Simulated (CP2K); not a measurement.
# PM6 run of C2H6GeOSi (SMILES [OH][GeH2][C]#C[SiH3])

Aim: the vertical electron affinity of C2H6GeOSi at PM6, from 2 runs. 

The results are computed with CP2K 2026.2.

5 further runs of the same task are left out: 2 that didn't finish, 3 set aside as unsound or not needed.

## (1) Starting point

C2H6GeOSi has 11 atoms, charge 0, and is taken as a singlet. As SMILES, `[OH][GeH2][C]#C[SiH3]`. Geometry: a rough force-field guess. This is one conformer, not always the lowest.

Bond lengths: O1–Ge2 1.731 Å, Ge2–C3 1.892 Å, C3–C4 1.255 Å, C4–Si5 1.782 Å, O1–H6 1.049 Å, Ge2–H7 1.566 Å, Ge2–H8 1.541 Å, Si5–H9 1.512 Å, Si5–H10 1.468 Å, Si5–H11 1.439 Å. Some angles: O1–Ge2–C3 109.6°, Ge2–C3–C4 174.6°, C3–C4–Si5 173.4°, O1–Ge2–H7 110.3°, O1–Ge2–H8 110.2°, C3–Ge2–H7 109.4°, C3–Ge2–H8 108.4°, Ge2–O1–H6 106.1°, C4–Si5–H9 107.9°, C4–Si5–H10 106.7°.

## (2) Energy and gradient at PM6

Input file qs.inp:

```
&GLOBAL
 PROJECT_NAME qs
 RUN_TYPE ENERGY_FORCE
 PRINT_LEVEL MEDIUM
&END GLOBAL
&FORCE_EVAL
 METHOD QUICKSTEP
 &DFT
  &QS
   METHOD PM6
   EPS_DEFAULT 1.0E-10
   &SE
    &COULOMB
     CUTOFF [angstrom] 50
     RC_RANGE [angstrom] 0
    &END COULOMB
    &EXCHANGE
     CUTOFF [angstrom] 50
     RC_RANGE [angstrom] 0
    &END EXCHANGE
   &END SE
  &END QS
  &POISSON
   PERIODIC NONE
   POISSON_SOLVER ANALYTIC
  &END POISSON
  &SCF
   SCF_GUESS ATOMIC
   EPS_SCF 1.0E-07
   MAX_SCF 30
   &OT
    MINIMIZER DIIS
    PRECONDITIONER FULL_ALL
   &END OT
   &OUTER_SCF
    EPS_SCF 1.0E-07
    MAX_SCF 8
   &END OUTER_SCF
  &END SCF
  &PRINT
   &MOMENTS
    PERIODIC F
    REFERENCE COM
    MAX_MOMENT 1
   &END MOMENTS
   &MO_CUBES
    NLUMO 3
    NHOMO -1
    WRITE_CUBE F
   &END MO_CUBES
   &HIRSHFELD OFF
   &END HIRSHFELD
  &END PRINT
 &END DFT
 &SUBSYS
  &CELL
   ABC 21.5 21.9 21.9
   PERIODIC NONE
  &END CELL
  &COORD
   O      8.152100     9.692600    12.471050
   Ge     9.865400     9.447200    12.479250
   C     10.681600    10.623800    11.242850
   C     11.325800    11.379200    10.474550
   Si    12.062800    12.485800     9.287650
   H      7.997600    10.676800    12.799550
   H     10.446000     9.710600    13.910050
   H     10.197100     8.000500    12.064550
   H     11.864100    13.899500     9.784550
   H     13.502400    12.197400     9.280550
   H     11.465900    12.309300     7.989950
  &END COORD
 &END SUBSYS
 &PRINT
  &FORCES ON
  &END FORCES
 &END PRINT
&END FORCE_EVAL
```

Launch:

```bash
$ OMP_NUM_THREADS=1 cp2k.psmp -i qs.inp -o qs.out
```

Log:

```text
CP2K| version string:                                       CP2K version 2026.2
[...]
 GLOBAL| Method name                                                        CP2K
[...]
 GLOBAL| Run type                                                   ENERGY_FORCE
[...]
                             - Atoms:                                         11
[...]
                             - Spherical basis functions:                     31
[...]
 Number of electrons:                                                         28
[...]
     1 OT DIIS     0.15E+00    0.0     0.34916307       -22.0089179543 -2.20E+01
[...]
    10 OT DIIS     0.15E+00    0.0     0.00000009       -28.2421538465 -1.49E-12
  *** SCF run converged in    10 steps ***
  Core-core repulsion energy [eV]:                           1550.44526674236840
  Core Hamiltonian energy [eV]:                             -1234.45344687231136
  Two-electron integral energy [eV]:                        -2168.99981824872020
  Electronic energy [eV]:                                   -2318.95335599667123
  Total energy [eV]:                                         -768.50808925430306
  Atomic reference energy [eV]:                               769.65415754091384
  Heat of formation [kcal/mol]:                                26.42896463597328
[...]
 SE_DIPOLE| Moment [Debye]         -1.27988380      -0.20377907      -1.41250188
 SE_DIPOLE| Derivative [a.u.]       0.00000000       0.00000000       0.00000000
 *** WARNING in qs_scf_post_se.F:140 :: Printing of MO cube files not ***
 *** implemented for Semi-Empirical method.                           ***
 ENERGY| Total FORCE_EVAL ( QS ) energy [hartree]            -28.242153846547545
 FORCES| Atomic forces [hartree/bohr]
 FORCES|   Atom     x               y               z               |f|
 FORCES|      1 -3.09055249E-02  4.64080262E-02  1.50271354E-02   5.77466117E-02
 FORCES|      2  5.14410486E-02 -4.11484789E-02  2.64492411E-02   7.09854996E-02
 FORCES|      3  4.14183226E-02  4.48280200E-02 -4.09842157E-02   7.35169011E-02
 FORCES|      4 -5.96101740E-02 -6.35742623E-02  6.18401723E-02   1.06860968E-01
 FORCES|      5  2.61777774E-02  4.18652849E-02 -1.22088342E-02   5.08628916E-02
 FORCES|      6 -1.18397941E-02 -3.11946352E-02 -1.24276173E-02   3.56052196E-02
 FORCES|      7 -9.51848836E-03  1.34856804E-03 -1.68979306E-02   1.94412015E-02
 FORCES|      8 -7.61206519E-03  1.05725442E-02 -2.85926608E-04   1.30308857E-02
 FORCES|      9  5.01102949E-04 -7.81480376E-03 -4.92062743E-03   9.24850454E-03
 FORCES|     10  4.56528209E-03 -2.75367355E-05 -3.57835832E-03   5.80062127E-03
 FORCES|     11 -4.61748701E-03 -1.26272639E-03 -1.20130386E-02   1.29316960E-02
 FORCES| Sum     9.26342336E-16  1.66533454E-16 -1.66533454E-16
 FORCES| Total atomic force                                       9.55812171E-16
[...]
```

Wall time 1.1 s (1 thread of Intel Xeon 6975P-C (Granite Rapids), shared host); peak memory 0.19 GiB.

## (3) The doublet anion, same level

Input file molecule.inp:

```
&global
  project molecule
  run_type ENERGY_FORCE
  print_level MEDIUM
&end global

&force_eval
  method QUICKSTEP
  &dft
    charge -1
    multiplicity 2
    spin_polarized T
    &qs
      method PM6
      eps_default 1.0E-10
      &se
        &coulomb
          cutoff [angstrom] 50
          rc_range [angstrom] 0
        &end coulomb
        &exchange
          cutoff [angstrom] 50
          rc_range [angstrom] 0
        &end exchange
      &end se
    &end qs
    ! cluster boundary conditions
    &poisson
      periodic NONE
      poisson_solver ANALYTIC
    &end poisson
    &scf
      scf_guess ATOMIC
      eps_scf 1.0E-07
      max_scf 100
      added_mos 8
      &diagonalization
        algorithm STANDARD
      &end diagonalization
      &mixing
        method DIRECT_P_MIXING
        alpha 0.4
      &end mixing
    &end scf
    &print
      &moments
        periodic F
        reference COM
        max_moment 1
      &end moments
      &mo ON
        energies T
        occupation_numbers T
        ndigits 6
        &each
          qs_scf 0
        &end each
        add_last NUMERIC
      &end mo
      &hirshfeld OFF
      &end hirshfeld
    &end print
  &end dft
  ! atoms, cell and kinds
  &subsys
    ! vacuum box
    &cell
      abc 21.5 21.9 21.9
      periodic NONE
    &end cell
    &coord
      O      8.152100     9.692600    12.471050
      Ge     9.865400     9.447200    12.479250
      C     10.681600    10.623800    11.242850
      C     11.325800    11.379200    10.474550
      Si    12.062800    12.485800     9.287650
      H      7.997600    10.676800    12.799550
      H     10.446000     9.710600    13.910050
      H     10.197100     8.000500    12.064550
      H     11.864100    13.899500     9.784550
      H     13.502400    12.197400     9.280550
      H     11.465900    12.309300     7.989950
    &end coord
  &end subsys
  ! extra output
  &print
    &forces ON
    &end forces
  &end print
&end force_eval
```

Launch:

```bash
$ OMP_NUM_THREADS=1 cp2k.psmp -i molecule.inp > molecule.out 2>&1
```

Log:

```text
CP2K| version string:                                       CP2K version 2026.2
[...]
 GLOBAL| Method name                                                        CP2K
[...]
 GLOBAL| Run type                                                   ENERGY_FORCE
[...]
                             - Atoms:                                         11
[...]
                             - Spherical basis functions:                     31
[...]
 Number of electrons:                                                         15
[...]
     1 P_Mix/Diag. 0.40E+00    0.0     0.39134490       -21.9088882506 -2.19E+01
[...]
    44 DIIS/Diag.  0.53E-07    0.0     0.00000009       -28.2483582046 -7.82E-14
  *** SCF run converged in    44 steps ***
  Core-core repulsion energy [eV]:                           1550.44526674236840
  Core Hamiltonian energy [eV]:                             -1259.71431314018287
  Two-electron integral energy [eV]:                        -2118.81574405150786
  Electronic energy [eV]:                                   -2319.12218516593703
  Total energy [eV]:                                         -768.67691842356851
  Atomic reference energy [eV]:                               769.65415754091384
  Heat of formation [kcal/mol]:                                22.53567119424194
[...]
 SE_DIPOLE| Moment [Debye]         -2.67306918      -0.26419226      -0.83142714
 SE_DIPOLE| Derivative [a.u.]       0.00000000       0.00000000       0.00000000
 ENERGY| Total FORCE_EVAL ( QS ) energy [hartree]            -28.248358204625710
 FORCES| Atomic forces [hartree/bohr]
 FORCES|   Atom     x               y               z               |f|
 FORCES|      1 -7.58242462E-02  4.86194562E-02  1.42687172E-02   9.11962945E-02
 FORCES|      2  9.39701129E-02 -3.70501188E-02  1.95446959E-02   1.02883860E-01
 FORCES|      3  2.73198366E-02  1.83247773E-02 -1.53629859E-02   3.63069177E-02
 FORCES|      4 -3.42056807E-02 -2.56049486E-02  2.27699260E-02   4.84160254E-02
 FORCES|      5  6.93201249E-03  1.44008635E-02  1.75335643E-02   2.37247454E-02
 FORCES|      6 -9.37767726E-03 -3.07304919E-02 -1.23161097E-02   3.44091633E-02
 FORCES|      7 -8.05516331E-03  7.40929669E-04 -1.67204874E-02   1.85744268E-02
 FORCES|      8 -8.20268874E-03  1.15005248E-02  3.65481090E-04   1.41308085E-02
 FORCES|      9  3.18162869E-03 -5.67534511E-03 -8.24916528E-03   1.05062377E-02
 FORCES|     10  5.76401565E-03  3.67228283E-03 -7.30849554E-03   1.00061803E-02
 FORCES|     11 -1.50215006E-03  1.80207016E-03 -1.45251407E-02   1.47133825E-02
 FORCES| Sum     1.47104551E-15  3.12250226E-16 -5.68989300E-16
 FORCES| Total atomic force                                       1.60786315E-15
[...]
```

Wall time 1 s (1 thread of Intel Xeon 6975P-C (Granite Rapids), shared host); peak memory 0.19 GiB.

## (4) Summary of results

At PM6:

```
                                                    quantity          value
                             singlet C2H6GeOSi: total energy   -28.24215 Eh
                            singlet C2H6GeOSi: dipole moment         1.92 D
singlet C2H6GeOSi: heat of formation at this unrelaxed shape  26.4 kcal/mol
                 singlet C2H6GeOSi: largest force on an atom     5.495 eV/Å
                                 doublet anion: total energy   -28.24836 Eh
           doublet anion: HOMO energy (highest over α and β)       -0.70 eV
            doublet anion: LUMO energy (lowest over α and β)        3.83 eV
    doublet anion: heat of formation at this unrelaxed shape  22.5 kcal/mol
                     doublet anion: largest force on an atom     5.291 eV/Å
           vertical electron affinity (to the doublet anion)       0.169 eV
```

**Reading.** At fixed nuclei the extra electron is bound by 0.17 eV (3.9 kcal/mol). The largest force (singlet C2H6GeOSi) is 5.50 eV/Å: the shape isn't a stationary point for this species at this level. A minimal valence basis can't be trusted even for the sign of an electron affinity.
